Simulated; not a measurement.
# NaAu5: the cost of one run

Program: an electronic-structure code. Level of theory: DFT PBE, scalar-relativistic, plane waves, PAW. These are calculated values, not measurements.

The COD entry's cell or inner coordinates are ideal or old and differ from later refinements, so a difference from it is no clean test against experiment.

4 further runs of the same task are left out: 4 set aside as unsound or not needed.

## (1) The starting structure

Symmetry: F-43m, No. 216, cubic system. Conventional cell: a = 7.862 Å, b = 7.862 Å, c = 7.862 Å, α = 90.00°, β = 90.00°, γ = 90.00°. Around Ca (site symmetry -43m) lie 16 Au at 3.26 to 3.40 Å. Au (site symmetry -43m) is surrounded by 12 Au at 3.26 Å and 4 Ca at 3.40 Å. Au (site symmetry 3m) is surrounded by 6 Au at 2.77 to 2.79 Å.

Structure file:

```cif
data_structure
_symmetry_space_group_name_H-M 'P 1'
_symmetry_Int_Tables_number 1
_cell_length_a 5.5595
_cell_length_b 5.5595
_cell_length_c 5.5595
_cell_angle_alpha 60.000
_cell_angle_beta 60.000
_cell_angle_gamma 60.000
_cell_volume 121.50
loop_
_atom_site_label
_atom_site_type_symbol
_atom_site_fract_x
_atom_site_fract_y
_atom_site_fract_z
_atom_site_occupancy
Ca1 Ca 0.00000 0.00000 0.00000 1
Au1 Au 0.25000 0.25000 0.25000 1
Au2 Au 0.62472 0.62472 0.62472 1
Au3 Au 0.12585 0.62472 0.62472 1
Au4 Au 0.62472 0.62472 0.12585 1
Au5 Au 0.62472 0.12585 0.62472 1
```

This cell was relaxed beforehand with the same method: volume 20.25 Å³/atom, gap on the mesh none (metal).

Its energy, with the smearing taken to zero, is -67566.0348 eV for the 6-atom cell on a 8×8×8 mesh; differences below count from it.

## (2) Next: Ca replaced by Na

All Ca sites take Na; the start cell is scaled by the change of radius.

The cell holds 1 Na, 5 Au: a = 5.520 Å, b = 5.520 Å, c = 5.520 Å, α = 60.00°, β = 60.00°, γ = 60.00°.

## (3) A first look at the start

input.yaml reads:

```yaml
crystal:
  lattice:
    - [0.0, 3.9032332772, 3.9032332772]
    - [3.9032332772, 0.0, 3.9032332772]
    - [3.9032332772, 3.9032332772, 0.0]
  atoms:
    - { symbol: Na, position: [0.0, 0.0, 0.0] }
    - { symbol: Au, position: [0.25, 0.25, 0.25] }
    - { symbol: Au, position: [0.6247181287, 0.6247181287, 0.6247181287] }
    - { symbol: Au, position: [0.125845614, 0.6247181287, 0.6247181287] }
    - { symbol: Au, position: [0.6247181287, 0.6247181287, 0.125845614] }
    - { symbol: Au, position: [0.6247181287, 0.125845614, 0.6247181287] }
basis:
  ecutwfc: 420
kpoints:
  mp_grid: { grid: [4, 4, 4] }
hamiltonian:
  xc: pbe
scf:
  occupations: { method: gaussian, width: 0.1 }
output:
  forces: true
  stress: true
  eigenvalues: true
```

Started as:

```sh
dft run input.yaml --threads 2 --pin off --max-ram 5120MiB --backend cpu --events-out ev --progress --plain --runs-dir out
```

**Question.** How long does this run take on 2 threads of Arm Neoverse V2, shared host, and how much memory does it need?

About 1.9 s, with a peak of 0.37 GiB.
